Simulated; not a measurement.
# SnTe3Pt2: what a guessed cell relaxes into

Aim: relax a trial structure of SnTe3Pt2 and see where it ends.

Program: an electronic-structure code. Level of theory: DFT PBE, scalar-relativistic, plane waves, PAW. These are calculated values, not measurements.

3 further runs of the same task are left out: 2 that didn't finish, 1 set aside as unsound or not needed.

### 1 The system as given

Symmetry: P6/mmm, No. 191, hexagonal system. Conventional cell: a = 6.519 Å, b = 6.519 Å, c = 5.020 Å, α = 90.00°, β = 90.00°, γ = 120.00°. Around Sn (site symmetry 6/mmm) lie 12 Te at 4.11 Å. Around Te (site symmetry mmm) lie 2 Pt at 1.88 Å. Pt (site symmetry -6m2) has 3 Te at 1.88 Å as nearest neighbours.

Coordinates:

```cif
data_structure
_symmetry_space_group_name_H-M 'P6/mmm'
_symmetry_Int_Tables_number 191
_cell_length_a 6.5187
_cell_length_b 6.5187
_cell_length_c 5.0201
_cell_angle_alpha 90.000
_cell_angle_beta 90.000
_cell_angle_gamma 120.000
_cell_volume 184.75
loop_
_atom_site_label
_atom_site_type_symbol
_atom_site_symmetry_multiplicity
_atom_site_Wyckoff_symbol
_atom_site_fract_x
_atom_site_fract_y
_atom_site_fract_z
_atom_site_occupancy
Sn1 Sn 1 b 0.00000 0.00000 0.50000 1
Te1 Te 3 f 0.50000 0.00000 0.00000 1
Pt1 Pt 2 c 0.33333 0.66667 0.00000 1
```

Recipe of the guess: random cell by space group and Wyckoff sites (P6/mmm, No. 191). The dimensions are guesses.

### 2 The guess as it stands, on a coarse mesh

Contents of input.yaml:

```yaml
crystal:
  lattice:
    - [6.51873708, 0.0, 0.0]
    - [-3.25936854, 5.64539191, 0.0]
    - [0.0, 0.0, 5.02013869]
  atoms:
    - { symbol: Sn, position: [0.0, 0.0, 0.5] }
    - { symbol: Te, position: [0.5, 0.0, 0.0] }
    - { symbol: Te, position: [0.0, 0.5, 0.0] }
    - { symbol: Te, position: [0.5, 0.5, 0.0] }
    - { symbol: Pt, position: [0.33333333, 0.66666667, 0.0] }
    - { symbol: Pt, position: [0.66666667, 0.33333333, 0.0] }
basis:
  ecutwfc: 420
kpoints:
  mp_grid: { grid: [3, 3, 4] }
hamiltonian:
  xc: pbe
scf:
  occupations: { method: gaussian, width: 0.1 }
  lower_state_search: "off"
output:
  forces: true
  stress: true
  eigenvalues: true
```

Started as:

```console
$ dft run input.yaml --threads 1 --pin off --max-ram 2560MiB --backend cpu --events-out ev --progress --plain --runs-dir out
```

What it wrote, cut to the lines that bear on the results:

```text
[...]
SCF converged after 8 iterations
Free energy (F): -51960.800980 eV
[...]
E sigma→0 (E₀):  -51960.778828 eV
Entropy (-TS):   -0.044304 eV (-7.384 meV/atom)
Fermi energy:    10.327025 eV
[...]
--- Forces (eV/Å), atoms counted from 1 ---
  atom   1  Sn     0.00000000     0.00000000    -0.00000000
  atom   2  Te     0.00000000     0.00000000    -0.00000000
  atom   3  Te     0.00000000     0.00000000     0.00000000
  atom   4  Te     0.00000000    -0.00000000     0.00000000
  atom   5  Pt     0.00000000    -0.00000000    -0.00000000
  atom   6  Pt     0.00000000     0.00000000     0.00000000
[...]
--- Stress (GPa, compression-positive) ---
      188.164281       0.000000       0.000000
        0.000000     188.164281      -0.000000
        0.000000      -0.000000      -2.907535
  P = ⅓ Tr σ = 124.4737 GPa (1244.737 kbar)
--- Band table (eV; the first three rows and the last of 9) ---
[...]
```

It took 9.8 s on 1 thread of Intel Xeon at 2.70GHz, shared host; peak memory 0.5 GiB.

The probe gives pressure 124.5 GPa, largest force 0.00 eV/Å, gap on this mesh none (metal). A guess like this is first relaxed loosely on the coarse mesh.

### 3 Coarse relaxation

input.yaml: that of step 2 with these lines changed.

```diff
@@ -25 +25,6 @@
   eigenvalues: true
+relax:
+  adjacent_minimum: "off"
+  f_tol: 0.04
+  max_steps: 70
+  cell: { stress_tol: 0.4 }
```

Started as:

```console
$ dft run input.yaml --threads 1 --pin off --max-ram 2560MiB --backend cpu --events-out ev --progress --plain --runs-dir out
```

What it wrote:

```text
Warning: RAYON_NUM_THREADS=1 ignored (pool sized by the plan → 1); use --threads N
Engine: dft, x86_64-unknown-linux-gnu
Pseudopotentials: kind: paw
Pseudopotential: Sn, paw, valence charge 14, recommended cutoff 420 eV (normal), Sn.paw
Pseudopotential: Te, paw, valence charge 16, recommended cutoff 420 eV (normal), Te.paw
Pseudopotential: Pt, paw, valence charge 18, recommended cutoff 420 eV (normal), Pt.paw
Functional definition: PBE
  parameter kappa = 0.804
  parameter beta = 0.06672455060314922
  exchange = pbe_x(kappa = kappa, mu = beta*pi^2/3)
  correlation = pbe_c(beta = beta)
Crystal: 6 atoms, lattice volume = 184.745 Å³
Basis set: ecut = 420 eV, 3617 PW (Γ), exchange–correlation on 90×90×72 points (8 copies of the dense FFT grid, shifted against one another)
Bands: 59, of which v1, the nominal top of the filled ones, is band 49 counted from 1 (48 counted from 0)
Symmetry: 24 space group operations
Space group: P6/mmm (ITA 191), of the structure as read, at distance tolerance 5.7e-5 Å
k-points: 9 of 36
Non-local potential: Sn, projectors of the file, l = 0: 2, l = 1: 2, l = 2: 2, l = 3: 2
Non-local potential: Te, projectors of the file, l = 0: 2, l = 1: 2, l = 2: 2, l = 3: 2
Non-local potential: Pt, projectors of the file, l = 0: 3, l = 1: 2, l = 2: 2, l = 3: 1
PAW form: soft (Blöchl's): semilocal exchange-correlation on the pseudo side does not see the compensation charge
PAW one-centre angular grid: Sn, 590 points (default); XC on 64 Gauss nodes
PAW one-centre angular grid: Te, 590 points (default); XC on 64 Gauss nodes
PAW one-centre angular grid: Pt, 590 points (default); XC on 64 Gauss nodes
Initial density: superposition of atomic densities (neutral atoms: chi_scale 0, normalization atom), corrected by the library's trained network
Initial wavefunctions: pseudopotential atomic-orbital guess
Functional: x = pbe(κ = 0.804, μ = 0.2195149727645171), c = pbe(β = 0.06672455060314922)
SCF iter   1: F=—  HF=-51960.787540 eV  |F-HF|=—  |Δ(HF+E_count)|=         —  Δρ=1.33e-2  dr2=3.08e-1  ethr=1.77e-3  ⟨swp⟩=8.2  Hψ=2537  notcnv=0  defer=9
preconditioner: auto → LDOS  [metal: Δε(μ)=0.124 eV  Ē_g=10.563 eV  σ=0.100 eV  W_gap=0.49  n_scr=44 (ndim 8)  ℏωp=17.7 eV  f_vac=0.147  D(μ)=7.67/eV (n_scr^D=70)  β→1.0]
SCF iter   2: F=—  HF=-51960.796321 eV  |F-HF|=—  |Δ(HF+E_count)|=   8.78e-3  Δρ=4.60e-3  dr2=3.89e-2  ethr=3.14e-4  ⟨swp⟩=2.0  Hψ=867  notcnv=0  defer=33
SCF iter   3: F=—  HF=-51960.797823 eV  |F-HF|=—  |Δ(HF+E_count)|=   1.50e-3  Δρ=9.34e-4  dr2=2.83e-3  ethr=3.97e-5  ⟨swp⟩=2.0  Hψ=948  notcnv=0  defer=33
SCF iter   4: F=—  HF=-51960.800226 eV  |F-HF|=—  |Δ(HF+E_count)|=   2.40e-3  Δρ=4.24e-4  dr2=5.57e-4  ethr=2.89e-6  ⟨swp⟩=2.0  Hψ=728  notcnv=0  defer=33
SCF iter   5: F=—  HF=-51960.800885 eV  |F-HF|=—  |Δ(HF+E_count)|=   6.59e-4  Δρ=1.95e-4  dr2=7.51e-5  ethr=5.68e-7  ⟨swp⟩=2.0  Hψ=728  notcnv=0  defer=33
SCF iter   6: F=—  HF=-51960.800973 eV  |F-HF|=—  |Δ(HF+E_count)|=   8.81e-5  Δρ=7.21e-5  dr2=8.15e-6  ethr=7.66e-8  ⟨swp⟩=2.0  Hψ=743  notcnv=0  defer=33
SCF iter   7: F=—  HF=-51960.800978 eV  |F-HF|=—  |Δ(HF+E_count)|=   5.70e-6  Δρ=1.70e-5  dr2=5.08e-7  ethr=8.31e-9  ⟨swp⟩=2.0  Hψ=722  notcnv=0  defer=33
SCF iter   8: F=-51960.800980 eV  HF=-51960.800980 eV  |F-HF|=3.41e-8  |Δ(HF+E_count)|=   1.46e-6  Δρ=5.81e-6  dr2=8.38e-8  ethr=1.02e-10  ⟨swp⟩=12.9  Hψ=2452  notcnv=0
SCF 1 converged in 8 iterations: F = -51960.800980 eV  dr2 = 8.38e-8
relax step   1: F+E_penalty+E_count = -51960.80097991 eV  Δ(F+E_penalty+E_count) = +0.000e0 eV  max|allowed force component| = 4.163e-17 eV/Å  Δτ_max = 0.0000 Å  P = +124.474 GPa  Ω = 184.745 Å³  (8 SCF iters, dr2 threshold 1.00e-7 eV, accepted)
[... from here on, the SCF cycles and remarks between the steps are left out ...]
relax step   2: F+E_penalty+E_count = -51978.21984186 eV  Δ(F+E_penalty+E_count) = -1.742e1 eV  max|allowed force component| = 1.110e-16 eV/Å  Δτ_max = 0.0000 Å  P = +78.732 GPa  Ω = 202.992 Å³  energy of the carried Pulay correction = -1.025e-2 eV  (8 SCF iters, dr2 threshold 6.00e-7 eV, accepted)
relax step   3: F+E_penalty+E_count = -51989.63233637 eV  Δ(F+E_penalty+E_count) = -1.141e1 eV  max|allowed force component| = 5.551e-17 eV/Å  Δτ_max = 0.0000 Å  P = +48.379 GPa  Ω = 221.844 Å³  energy of the carried Pulay correction = -2.000e-2 eV  (8 SCF iters, dr2 threshold 6.00e-7 eV, accepted)
relax step   4: F+E_penalty+E_count = -51996.83578446 eV  Δ(F+E_penalty+E_count) = -7.203e0 eV  max|allowed force component| = 7.401e-17 eV/Å  Δτ_max = 0.0000 Å  P = +28.067 GPa  Ω = 241.147 Å³  energy of the carried Pulay correction = -2.925e-2 eV  (8 SCF iters, dr2 threshold 6.00e-7 eV, accepted)
relax step   5: F+E_penalty+E_count = -52001.08220717 eV  Δ(F+E_penalty+E_count) = -4.246e0 eV  max|allowed force component| = 4.086e-17 eV/Å  Δτ_max = 0.0000 Å  P = +13.600 GPa  Ω = 260.782 Å³  energy of the carried Pulay correction = -3.807e-2 eV  (7 SCF iters, dr2 threshold 6.00e-7 eV, accepted)
relax step   6: F+E_penalty+E_count = -52002.91949614 eV  Δ(F+E_penalty+E_count) = -1.837e0 eV  max|allowed force component| = 2.197e-17 eV/Å  Δτ_max = 0.0000 Å  P = +2.651 GPa  Ω = 279.605 Å³  energy of the carried Pulay correction = -4.613e-2 eV  (8 SCF iters, dr2 threshold 6.00e-7 eV, accepted)
relax step   7: F+E_penalty+E_count = -52003.31480942 eV  Δ(F+E_penalty+E_count) = -3.953e-1 eV  max|allowed force component| = 1.947e-17 eV/Å  Δτ_max = 0.0000 Å  P = -0.290 GPa  Ω = 272.748 Å³  energy of the carried Pulay correction = -4.505e-2 eV  (7 SCF iters, dr2 threshold 6.00e-7 eV, accepted)
relax step   8: F+E_penalty+E_count = -52003.60117682 eV  Δ(F+E_penalty+E_count) = -2.864e-1 eV  max|allowed force component| = 2.776e-17 eV/Å  Δτ_max = 0.0000 Å  P = -1.137 GPa  Ω = 260.597 Å³  energy of the carried Pulay correction = -4.168e-2 eV  (6 SCF iters, dr2 threshold 6.00e-7 eV, accepted)
relax step   9: F+E_penalty+E_count = -52003.88092446 eV  Δ(F+E_penalty+E_count) = -2.797e-1 eV  max|allowed force component| = 2.660e-17 eV/Å  Δτ_max = 0.0000 Å  P = -1.090 GPa  Ω = 246.495 Å³  energy of the carried Pulay correction = -3.716e-2 eV  (6 SCF iters, dr2 threshold 6.00e-7 eV, accepted)
relax step  10: F+E_penalty+E_count = -52004.20283330 eV  Δ(F+E_penalty+E_count) = -3.219e-1 eV  max|allowed force component| = 1.619e-17 eV/Å  Δτ_max = 0.0000 Å  P = -1.109 GPa  Ω = 232.457 Å³  energy of the carried Pulay correction = -3.227e-2 eV  (6 SCF iters, dr2 threshold 6.00e-7 eV, accepted)
relax step  11: F+E_penalty+E_count = -52004.62751663 eV  Δ(F+E_penalty+E_count) = -4.247e-1 eV  max|allowed force component| = 8.384e-18 eV/Å  Δτ_max = 0.0000 Å  P = -1.084 GPa  Ω = 218.574 Å³  energy of the carried Pulay correction = -2.701e-2 eV  (7 SCF iters, dr2 threshold 6.00e-7 eV, accepted)
relax step  12: F+E_penalty+E_count = -52005.12672253 eV  Δ(F+E_penalty+E_count) = -4.992e-1 eV  max|allowed force component| = 1.735e-17 eV/Å  Δτ_max = 0.0000 Å  P = -0.761 GPa  Ω = 205.042 Å³  energy of the carried Pulay correction = -2.148e-2 eV  (7 SCF iters, dr2 threshold 6.00e-7 eV, accepted)
relax step  13: F+E_penalty+E_count = -52005.46939113 eV  Δ(F+E_penalty+E_count) = -3.427e-1 eV  max|allowed force component| = 5.474e-17 eV/Å  Δτ_max = 0.0000 Å  P = +0.529 GPa  Ω = 191.654 Å³  energy of the carried Pulay correction = -1.556e-2 eV  (9 SCF iters, dr2 threshold 6.00e-7 eV, accepted)
relax step  14: F+E_penalty+E_count = -52005.38590286 eV  Δ(F+E_penalty+E_count) = +8.349e-2 eV  max|allowed force component| = 7.401e-17 eV/Å  Δτ_max = 0.0000 Å  P = +3.173 GPa  Ω = 179.331 Å³  energy of the carried Pulay correction = -9.797e-3 eV  (7 SCF iters, dr2 threshold 6.00e-7 eV, rejected (line search))
relax step  15: F+E_penalty+E_count = -52005.54804054 eV  Δ(F+E_penalty+E_count) = -7.865e-2 eV  max|allowed force component| = 4.163e-17 eV/Å  Δτ_max = 0.0000 Å  P = +0.255 GPa  Ω = 188.796 Å³  energy of the carried Pulay correction = -1.436e-2 eV  (9 SCF iters, accepted)
relax step  16: F+E_penalty+E_count = -52005.56297409 eV  Δ(F+E_penalty+E_count) = -1.493e-2 eV  max|allowed force component| = 3.701e-17 eV/Å  Δτ_max = 0.0000 Å  P = -0.027 GPa  Ω = 186.805 Å³  energy of the carried Pulay correction = -1.356e-2 eV  (6 SCF iters, dr2 threshold 6.00e-7 eV, accepted)
relax step  17: F+E_penalty+E_count = -52005.56490616 eV  Δ(F+E_penalty+E_count) = -1.932e-3 eV  max|allowed force component| = 8.558e-17 eV/Å  Δτ_max = 0.0000 Å  P = +0.003 GPa  Ω = 187.305 Å³  energy of the carried Pulay correction = -1.377e-2 eV  (5 SCF iters, dr2 threshold 6.00e-7 eV, accepted)
relax step  18: F+E_penalty+E_count = -52006.85504757 eV  Δ(F+E_penalty+E_count) = -1.290e0 eV  max|allowed force component| = 7.401e-17 eV/Å  Δτ_max = 0.0000 Å  P = +8.744 GPa  Ω = 187.305 Å³  stress off target by 1.29e1 GPa  SCF on the basis re-selected at this cell (its energy is not comparable with the rows above)  (8 SCF iters)
relax step  19: F+E_penalty+E_count = -52007.56023439 eV  Δ(F+E_penalty+E_count) = -7.052e-1 eV  max|allowed force component| = 3.547e-17 eV/Å  Δτ_max = 0.0000 Å  P = +1.752 GPa  Ω = 204.303 Å³  energy of the carried Pulay correction = -3.823e-3 eV  (8 SCF iters, dr2 threshold 6.00e-7 eV, accepted)
relax step  20: F+E_penalty+E_count = -52007.70341312 eV  Δ(F+E_penalty+E_count) = -1.432e-1 eV  max|allowed force component| = 7.324e-17 eV/Å  Δτ_max = 0.0000 Å  P = +0.626 GPa  Ω = 207.229 Å³  energy of the carried Pulay correction = -4.646e-3 eV  (7 SCF iters, dr2 threshold 6.00e-7 eV, accepted)
relax step  21: F+E_penalty+E_count = -52007.71305569 eV  Δ(F+E_penalty+E_count) = -9.643e-3 eV  max|allowed force component| = 9.560e-17 eV/Å  Δτ_max = 0.0000 Å  P = +0.138 GPa  Ω = 209.039 Å³  energy of the carried Pulay correction = -5.139e-3 eV  (5 SCF iters, dr2 threshold 6.00e-7 eV, accepted)
relax step  22: F+E_penalty+E_count = -52007.71657483 eV  Δ(F+E_penalty+E_count) = -3.519e-3 eV  max|allowed force component| = 7.864e-17 eV/Å  Δτ_max = 0.0000 Å  P = +0.124 GPa  Ω = 209.039 Å³  stress off target by 1.93e-1 GPa  SCF on the basis re-selected at this cell (its energy is not comparable with the rows above)  (6 SCF iters)
basis re-selected at this cell: Δ(F+E_penalty+E_count) = -3.519e-3 eV, ΔP = -0.014 GPa vs the last step (what re-selecting the basis moved, of the pressure what is left beyond the Pulay correction that the steps carried, after the strain that the cell walked since its last selection, with what the two solves' SCF thresholds leave and, on support functions, any second-order correction that the steps lacked; it is no measure of the basis error at this ecutwfc). This SCF's stress stands 1.93e-1 GPa from its target on what of the cell is left free (relax.cell.stress_tol is 4.00e-1 GPa) and its largest allowed force component is 7.86e-17 eV/Å (relax.f_tol is 4.00e-2 eV/Å): within both
SCF converged after 6 iterations
Free energy (F): -52007.716575 eV
Harris-Foulkes:  -52007.716575 eV  (|F-HF|=3.20e-9)
Internal energy: -52007.673385 eV  (E = F + TS)
E sigma→0 (E₀):  -52007.694980 eV
Entropy (-TS):   -0.043190 eV (-7.198 meV/atom)
Fermi energy:    7.870634 eV
--- Per-component energies (eV) ---
  E_band       = -1757.881724
  E_kinetic    = 2001.740434
  E_local      = -13127.758159  (includes V_loc(G=0)·N_el)
  E_nonlocal   = -561.213561
  E_hartree    = 6505.117512
  E_xc         = -1274.899478
  E_vxc        = -1008.083084  (∫ρ·V_xc dr)
  E_paw        = -37031.700900  (= ΣΔE_a)
  E_vpaw       = -2072.802971  (= ΣTr[D̂ρ^β])
  E_aug_tail   = -0.000263  (compensation charges beyond the density's cutoff)
  E_ewald      = -8518.958969
  E_smearing   = -0.043190  (= −TS)
  E_closure    = -0.000000  (closes the sum)
  Σ components = -52007.716575   (vs F -52007.716575, Δ=0.00e0)
--- Forces (eV/Å), atoms counted from 1 ---
  atom   1  Sn    -0.00000000    -0.00000000     0.00000000
  atom   2  Te    -0.00000000     0.00000000     0.00000000
  atom   3  Te     0.00000000     0.00000000     0.00000000
  atom   4  Te     0.00000000     0.00000000     0.00000000
  atom   5  Pt     0.00000000    -0.00000000     0.00000000
  atom   6  Pt     0.00000000     0.00000000    -0.00000000
  max |Σ_I F_I| component: 2.78e-17 eV/Å
--- Stress (GPa, compression-positive) ---
        0.193069       0.000000       0.000000
        0.000000       0.193069      -0.000000
        0.000000      -0.000000      -0.014360
  P = ⅓ Tr σ = 0.1239 GPa (1.239 kbar)
--- Band table (eV; the first three rows and the last of 9) ---
  k-point 0: bands = ["-90.2096", "-90.2096", "-44.5539", "-44.5539", "-44.5520", "-44.5520", "-44.2631", "-44.2630", "-29.1727", "-29.1675", "-29.1675", "-29.0948", "-29.0948", "-29.0944", "-29.0818", "-29.0816", "-29.0816", "-29.0802", "-29.0794", "-29.0794", "-29.0442", "-29.0442", "-29.0442", "-14.4461", "-14.2788", "-14.2788", "-14.1796", "-14.1796", "-4.8082", "-4.3042", "-4.3042", "-0.4553", "1.0913", "2.7828", "2.7828", "3.7889", "3.8832", "4.1324", "4.1324", "4.9969", "4.9969", "5.8964", "5.9302", "5.9302", "6.1035", "6.1035", "7.2380", "7.2380", "7.3959", "8.5719", "8.5719", "11.5244", "11.5519", "11.6569", "11.6569", "12.3542", "12.3542", "13.5184", "13.5184"]
[... 3 lines left out ...]
--- Relaxed structure (20 steps of the walk, 19 accepted, 2 SCFs on fresh bases) ---
  F+E_penalty+E_count = -52007.71657483 eV   max|allowed force component| = 7.864e-17 eV/Å   (the final SCF, on the basis selected at the relaxed cell)
  cell:  # Å, volume = 209.0395 Å³
    - [8.93490797765409, 6.853490599600227e-33, 1.5430413520950433e-32]
    - [-4.467453988827045, 7.737857289124683, -8.427398518822083e-34]
    - [1.0864550161459937e-32, 5.658619875760385e-33, 3.0235525754934467]
  atoms:
    - { symbol: Sn, position: [1.6423830297405275e-33, 3.905547321767763e-33, 0.4999999999999999] }
    - { symbol: Te, position: [0.5, -3.143281108414367e-34, -5.233477324441572e-34] }
    - { symbol: Te, position: [-2.7755575615628914e-17, 0.49999999999999994, 1.74676808849395e-34] }
    - { symbol: Te, position: [0.5, 0.49999999999999994, -1.6455032707105084e-33] }
    - { symbol: Pt, position: [0.3333333333333333, 0.6666666666666666, -4.2276300703416625e-35] }
    - { symbol: Pt, position: [0.6666666666666666, 0.3333333333333333, -1.1894022083783648e-33] }
```

Wall time 4 min (1 thread of Intel Xeon at 2.70GHz, shared host); peak memory 0.55 GiB.

The steps of the relaxation:

| step | energy from step 1 (eV/cell) | largest force component (eV/Å) | pressure (GPa) | volume (Å³) |
| --- | --- | --- | --- | --- |
| 1 | 0.0000 | 0.0000 | 124.47 | 184.75 |
| 2 | -17.4189 | 0.0000 | 78.73 | 202.99 |
| 3 | -28.8314 | 0.0000 | 48.38 | 221.84 |
| 4 | -36.0348 | 0.0000 | 28.07 | 241.15 |
| 5 | -40.2812 | 0.0000 | 13.60 | 260.78 |
| 6 | -42.1185 | 0.0000 | 2.65 | 279.60 |
| 7 | -42.5138 | 0.0000 | -0.29 | 272.75 |
| 8 | -42.8002 | 0.0000 | -1.14 | 260.60 |
| 9 | -43.0799 | 0.0000 | -1.09 | 246.49 |
| 10 | -43.4019 | 0.0000 | -1.11 | 232.46 |
| 11 | -43.8265 | 0.0000 | -1.08 | 218.57 |
| 12 | -44.3257 | 0.0000 | -0.76 | 205.04 |
| 13 | -44.6684 | 0.0000 | 0.53 | 191.65 |
| 14 | -44.5849 | 0.0000 | 3.17 | 179.33 |
| 15 | -44.7471 | 0.0000 | 0.26 | 188.80 |
| 16 | -44.7620 | 0.0000 | -0.03 | 186.80 |
| 17 | -44.7639 | 0.0000 | 0.00 | 187.30 |
| 18 | -46.0541 | 0.0000 | 8.74 | 187.30 |
| 19 | -46.7593 | 0.0000 | 1.75 | 204.30 |
| 20 | -46.9024 | 0.0000 | 0.63 | 207.23 |
| 21 | -46.9121 | 0.0000 | 0.14 | 209.04 |
| 22 | -46.9156 | 0.0000 | 0.12 | 209.04 |

Step 1 is the start. Steps 18, 22 each repeat the geometry before them on a plane-wave basis chosen anew, so the energy can jump there without any move. Step 14 was tried and not accepted.

|  | before | after | change |
| --- | --- | --- | --- |
| a (Å) | 6.519 | 8.935 | +37.1 % |
| b (Å) | 6.519 | 8.935 | +37.1 % |
| c (Å) | 5.020 | 3.024 | -39.8 % |
| volume (Å³/atom) | 30.79 | 34.84 | +13.2 % |
| shortest distance (Å) | 1.882 | 2.579 | +37.1 % |
| space group (0.01 Å) | P6/mmm | P6/mmm | same |

The run keeps the 24 symmetry operations of the start, so it could not have lowered the symmetry.

[end of part 1 of 3]
